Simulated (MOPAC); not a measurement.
# C3H8F2Si (SMILES CC(C)[SiH](F)F): PM6-D3H4

What is the adiabatic ionisation energy of C3H8F2Si at PM6-D3H4? 

The calculation is run with MOPAC 23.2.5.

10 further runs of the same task are left out: 10 set aside as unsound or not needed.

### 1 The system as given

The species is C3H8F2Si (14 atoms), meant as a singlet with charge 0. SMILES: `CC(C)[SiH](F)F`. All atoms were displaced at random from a relaxed shape. The run starts from this shape.

Bond lengths: C1–C2 1.533 Å, C2–C3 1.501 Å, C2–Si4 1.842 Å, Si4–F5 1.608 Å, Si4–F6 1.554 Å, C1–H7 1.095 Å, C1–H8 1.115 Å, C1–H9 1.096 Å, C2–H10 1.104 Å, C3–H11 1.128 Å, C3–H12 1.089 Å, C3–H13 1.072 Å, Si4–H14 1.506 Å. Some angles: C1–C2–C3 111.5°, C1–C2–Si4 111.7°, C3–C2–Si4 112.2°, C2–Si4–F5 109.8°, C2–Si4–F6 112.2°, F5–Si4–F6 106.6°, C1–C2–H10 107.9°, C3–C2–H10 108.5°, Si4–C2–H10 104.7°, C2–C1–H7 110.9°.

### 2 A structure relaxation at PM6-D3H4

Contents of calc.mop:

```
PRECISE EF DISP GNORM=0.05 CYCLES=300 GRADIENTS PM6-D3H4 AUX(PRECISION=6) T=10M THREADS=1
C3H8F2Si

C -1.513393 1 -0.124533 1 -0.082061 1
C -0.083617 1 0.051866 1 0.440751 1
C 0.633866 1 -1.263341 1 0.533951 1
Si 0.856864 1 1.288485 1 -0.548974 1
F 0.994273 1 0.779815 1 -2.068242 1
F 0.137966 1 2.664814 1 -0.606330 1
H -1.508917 1 -0.506990 1 -1.107778 1
H -2.065909 1 0.843639 1 -0.098067 1
H -2.085142 1 -0.810761 1 0.553556 1
H -0.144412 1 0.490142 1 1.452257 1
H 0.722679 1 -1.753694 1 -0.477996 1
H 0.098834 1 -1.978156 1 1.156762 1
H 1.636797 1 -1.189264 1 0.904967 1
H 2.260203 1 1.524595 1 -0.056319 1
```

Command:

```sh
$ mopac calc.mop
```

calc.out:

```text
MOPAC v23.2.5
PM6-D3H4 CALCULATION RESULTS
[...]
 *  GNORM      - EXIT WHEN GRADIENT NORM DROPS BELOW 0.050
[...]
           Empirical Formula: C3 H8 Si F2  =    14 atoms
      MOLECULAR POINT GROUP   :   C1
[...]
 CYCLE:     1 TIME:   0.012 TIME LEFT: 10.00M  GRAD.:    85.932 HEAT: -195.8859
[...]
 CYCLE:    63 TIME:   0.004 TIME LEFT:  9.99M  GRAD.:     0.046 HEAT: -200.2044
[...]
     SCF FIELD WAS ACHIEVED
[...]
                              SUM =       -200.20437 KCAL/MOL = FINAL HEAT OF FORMATION
          TOTAL ENERGY            =      -1496.02059 EV
          ELECTRONIC ENERGY       =      -4707.09712 EV
          CORE-CORE REPULSION     =       3211.07653 EV
          COSMO AREA              =        138.89 SQUARE ANGSTROMS
          COSMO VOLUME            =        135.46 CUBIC ANGSTROMS
          GRADIENT NORM           =          0.04552          =       0.01217 PER ATOM
          IONIZATION POTENTIAL    =          9.957208 EV
          HOMO LUMO ENERGIES (EV) =         -9.957  0.416
          NO. OF FILLED LEVELS    =         19
          MOLECULAR WEIGHT        =        110.1785         POINT GROUP:  C1
[...]
                             CARTESIAN COORDINATES
   1    C       -1.569495848    -0.119060900    -0.036162803
   2    C       -0.115231450     0.059966126     0.419789931
   3    C        0.632385006    -1.286744061     0.469161776
   4   Si        0.879207630     1.287365112    -0.559052126
   5    F        1.135101000     0.785076027    -2.028687300
   6    F        0.097254163     2.653171815    -0.642719860
   7    H       -1.609898825    -0.517465175    -1.076568487
   8    H       -2.118775803     0.850285938    -0.001088831
   9    H       -2.084986617    -0.842241159     0.637023026
  10    H       -0.117112080     0.509431069     1.463721396
  11    H        0.553977773    -1.813638540    -0.511052510
  12    H        0.172097135    -1.934056070     1.250960741
  13    H        1.710904462    -1.145707723     0.719860457
[...]
              NET ATOMIC CHARGES AND DIPOLE CONTRIBUTIONS
  ATOM NO.   TYPE          CHARGE      No. of ELECS.   s-Pop       p-Pop       d-Pop
    1          C          -0.432748        4.4327     1.08720     3.34555
    2          C          -0.256133        4.2561     1.08643     3.16970
    3          C          -0.436041        4.4360     1.08617     3.34987
    4         Si           0.647112        3.3529     1.04707     1.10129     1.20453
    5          F          -0.291659        7.2917     1.92839     5.36327
    6          F          -0.293235        7.2932     1.92875     5.36449
    7          H           0.150952        0.8490     0.84905
    8          H           0.148109        0.8519     0.85189
    9          H           0.143517        0.8565     0.85648
   10          H           0.148594        0.8514     0.85141
   11          H           0.154153        0.8458     0.84585
   12          H           0.146851        0.8531     0.85315
[...]
 DIPOLE           X         Y         Z       TOTAL
 POINT-CHG.     0.878    -1.266     2.296     2.765
 HYBRID        -0.871    -0.076    -0.593     1.056
 SUM            0.007    -1.342     1.703     2.168
[...]
 * JOB ENDED NORMALLY *
[...]
```

Run time: 0.46 s. Hardware: 1 thread of Arm Neoverse N1, shared host.

Step by step:

```
step  energy from the first frame kept (eV)  largest force (eV/Å)
   0                                 0.0000                1.9893
   3                                -0.1648                0.7988
   6                                -0.1779                0.1272
   9                                -0.1800                0.0637
  12                                -0.1814                0.0529
  15                                -0.1835                0.0577
  18                                -0.1844                0.0245
  21                                -0.1848                0.0242
  24                                -0.1852                0.0157
  27                                -0.1854                0.0203
  30                                -0.1856                0.0208
  33                                -0.1859                0.0158
  36                                -0.1862                0.0170
  39                                -0.1864                0.0129
  42                                -0.1867                0.0155
  45                                -0.1869                0.0084
  48                                -0.1869                0.0059
  51                                -0.1870                0.0095
  54                                -0.1871                0.0129
  57                                -0.1873                0.0045
  60                                -0.1873                0.0024
  62                                -0.1873                0.0008
```

After the run. Bond lengths: C1–C2 1.535 Å, C2–C3 1.541 Å, C2–Si4 1.858 Å, Si4–F5 1.574 Å, Si4–F6 1.576 Å, C1–H7 1.115 Å, C1–H8 1.115 Å, C1–H9 1.114 Å, C2–H10 1.137 Å, C3–H11 1.116 Å, C3–H12 1.114 Å, C3–H13 1.116 Å, Si4–H14 1.439 Å. Some angles: C1–C2–C3 111.5°, C1–C2–Si4 115.3°, C3–C2–Si4 109.5°, C2–Si4–F5 111.6°, C2–Si4–F6 109.6°, F5–Si4–F6 107.9°, C1–C2–H10 108.5°, C3–C2–H10 108.5°, Si4–C2–H10 102.9°, C2–C1–H7 110.7°.

### 3 The doublet cation: a structure relaxation at PM6-D3H4

Contents of input.mop:

```
PM6-D3H4 DISP CHARGE=1 CYCLES=300 GNORM=0.05 AUX(PRECISION=9) THREADS=1
C3H8F2Si optimise

C     -1.569496 +1    -0.119061 +1    -0.036163 +1
C     -0.115231 +1     0.059966 +1     0.419790 +1
C      0.632385 +1    -1.286744 +1     0.469162 +1
Si     0.879208 +1     1.287365 +1    -0.559052 +1
F      1.135101 +1     0.785076 +1    -2.028687 +1
F      0.097254 +1     2.653172 +1    -0.642720 +1
H     -1.609899 +1    -0.517465 +1    -1.076568 +1
H     -2.118776 +1     0.850286 +1    -0.001089 +1
H     -2.084987 +1    -0.842241 +1     0.637023 +1
H     -0.117112 +1     0.509431 +1     1.463721 +1
H      0.553978 +1    -1.813639 +1    -0.511053 +1
H      0.172097 +1    -1.934056 +1     1.250961 +1
H      1.710904 +1    -1.145708 +1     0.719860 +1
H      2.163236 +1     1.580456 +1     0.021558 +1
```

Command:

```sh
$ mopac input.mop
```

input.out:

```text
MOPAC v23.2.5
PM6-D3H4 CALCULATION RESULTS
[...]
 *  GNORM      - EXIT WHEN GRADIENT NORM DROPS BELOW 0.050
[...]
           Empirical Formula: C3 H8 Si F2  =    14 atoms
      MOLECULAR POINT GROUP   :   C1
[...]
 CYCLE:     1 TIME:   0.023 TIME LEFT:  2.00D  GRAD.:   158.670 HEAT:  19.10705
[...]
 CYCLE:    86 TIME:   0.004 TIME LEFT:  2.00D  GRAD.:     0.023 HEAT:  5.034280
[...]
     SCF FIELD WAS ACHIEVED
[...]
                              SUM =          5.03428 KCAL/MOL = FINAL HEAT OF FORMATION
          TOTAL ENERGY            =      -1487.10494 EV
          ELECTRONIC ENERGY       =      -4710.30047 EV
          CORE-CORE REPULSION     =       3223.19553 EV
          COSMO AREA              =        139.27 SQUARE ANGSTROMS
          COSMO VOLUME            =        136.31 CUBIC ANGSTROMS
          GRADIENT NORM           =          0.02260          =       0.00604 PER ATOM
          IONIZATION POTENTIAL    =         15.308635 EV
          ALPHA SOMO LUMO (EV)    =        -15.309 -4.876
          BETA  SOMO LUMO (EV)    =        -17.231 -7.735
          NO. OF ALPHA ELECTRONS  =         19
          NO. OF BETA  ELECTRONS  =         18
          MOLECULAR WEIGHT        =        110.1785         POINT GROUP:  C1
[...]
                             CARTESIAN COORDINATES
   1    C       -1.506138393    -0.072614592    -0.125380122
   2    C       -0.169952078    -0.041705340     0.513969153
   3    C        0.673822226    -1.262649580     0.489619663
   4   Si        0.892203995     1.319380472    -0.594849893
   5    F        0.998694226     0.728858787    -2.026069403
   6    F        0.095011383     2.651026294    -0.541305121
   7    H       -1.527562650    -0.571205856    -1.134996374
   8    H       -2.031750532     0.919746970    -0.186117296
   9    H       -2.169845447    -0.722798529     0.538532050
  10    H       -0.052595114     0.638893359     1.421499657
  11    H        0.663296384    -1.809256840    -0.494590854
  12    H        0.220824640    -1.990421639     1.241308173
  13    H        1.736886383    -1.109314848     0.819230786
[...]
              NET ATOMIC CHARGES AND DIPOLE CONTRIBUTIONS
  ATOM NO.   TYPE          CHARGE      No. of ELECS.   s-Pop       p-Pop       d-Pop
    1          C          -0.518739        4.5187     1.09572     3.42302
    2          C          -0.069010        4.0690     1.12576     2.94325
    3          C          -0.515870        4.5159     1.09443     3.42144
    4         Si           1.035914        2.9641     0.98070     0.89980     1.08359
    5          F          -0.257631        7.2576     1.92601     5.33162
    6          F          -0.257907        7.2579     1.92627     5.33164
    7          H           0.216281        0.7837     0.78372
    8          H           0.210206        0.7898     0.78979
    9          H           0.243129        0.7569     0.75687
   10          H           0.203432        0.7966     0.79657
   11          H           0.214510        0.7855     0.78549
   12          H           0.239053        0.7609     0.76095
[...]
 DIPOLE           X         Y         Z       TOTAL
 POINT-CHG.     0.764    -2.585     3.802     4.660
 HYBRID        -1.295    -0.444    -0.117     1.374
 SUM           -0.531    -3.029     3.685     4.800
[...]
                    (S**2)  =    0.753283
[...]
 * JOB ENDED NORMALLY *
[...]
```

Wall time 0.63 s (1 thread of Arm Neoverse N1, shared host).

The path in brief:

```
step  energy from the first frame kept (eV)  largest force (eV/Å)
   0                                 0.0000                5.2751
   4                                -0.5478                0.6735
   8                                -0.5897                0.4064
  12                                -0.6031                0.1142
  16                                -0.6060                0.0504
  20                                -0.6079                0.0389
  24                                -0.6088                0.0208
  28                                -0.6092                0.0126
  32                                -0.6093                0.0108
  36                                -0.6096                0.0172
  40                                -0.6097                0.0110
  44                                -0.6098                0.0060
  48                                -0.6099                0.0065
  52                                -0.6100                0.0070
  56                                -0.6101                0.0027
  60                                -0.6101                0.0037
  64                                -0.6102                0.0025
  68                                -0.6102                0.0089
  72                                -0.6102                0.0028
  76                                -0.6102                0.0048
  80                                -0.6100                0.0196
  84                                -0.6102                0.0063
  85                                -0.6103                0.0004
```

After the run. Bond lengths: C1–C2 1.482 Å, C2–C3 1.484 Å, C2–Si4 2.052 Å, Si4–F5 1.552 Å, Si4–F6 1.553 Å, C1–H7 1.126 Å, C1–H8 1.125 Å, C1–H9 1.142 Å, C2–H10 1.140 Å, C3–H11 1.126 Å, C3–H12 1.140 Å, C3–H13 1.124 Å, Si4–H14 1.422 Å. Some angles: C1–C2–C3 119.2°, C1–C2–Si4 104.3°, C3–C2–Si4 104.0°, C2–Si4–F5 106.3°, C2–Si4–F6 106.5°, F5–Si4–F6 113.2°, C1–C2–H10 116.7°, C3–C2–H10 116.5°, Si4–C2–H10 88.9°, C2–C1–H7 114.4°.

### 4 Summary of results

Level: PM6-D3H4.

| quantity | value |
| --- | --- |
| run 1, PM6-D3H4: total energy at the end | -54.97774 Eh |
| run 1, PM6-D3H4: dipole moment | 2.17 D |
| run 1, PM6-D3H4: HOMO energy | -9.96 eV |
| run 1, PM6-D3H4: LUMO energy | 0.42 eV |
| run 1, PM6-D3H4: HOMO–LUMO gap | 10.37 eV |
| run 1, PM6-D3H4: dispersion energy | -6.34 kJ/mol |
| run 1, PM6-D3H4: heat of formation | -200.2 kcal/mol |
| doublet cation: total energy at the end | -54.65010 Eh |
| doublet cation: HOMO energy (over α and β) | -15.31 eV |
| doublet cation: LUMO energy (over α and β) | -7.74 eV |
| doublet cation: dispersion energy | -7.01 kJ/mol |
| doublet cation: heat of formation | 5.0 kcal/mol |
| doublet cation: ⟨S²⟩ | 0.753 |
| adiabatic ionisation energy (to the doublet cation, no zero-point term) | 8.900 eV |

The adiabatic ionisation energy (to the doublet cation, no zero-point term) is 8.90 eV (859 kJ/mol). The optimisation (run 1, PM6-D3H4) took 62 steps and changed the energy by -0.187 eV. The optimisation (doublet cation) took 85 steps and changed the energy by -0.610 eV.
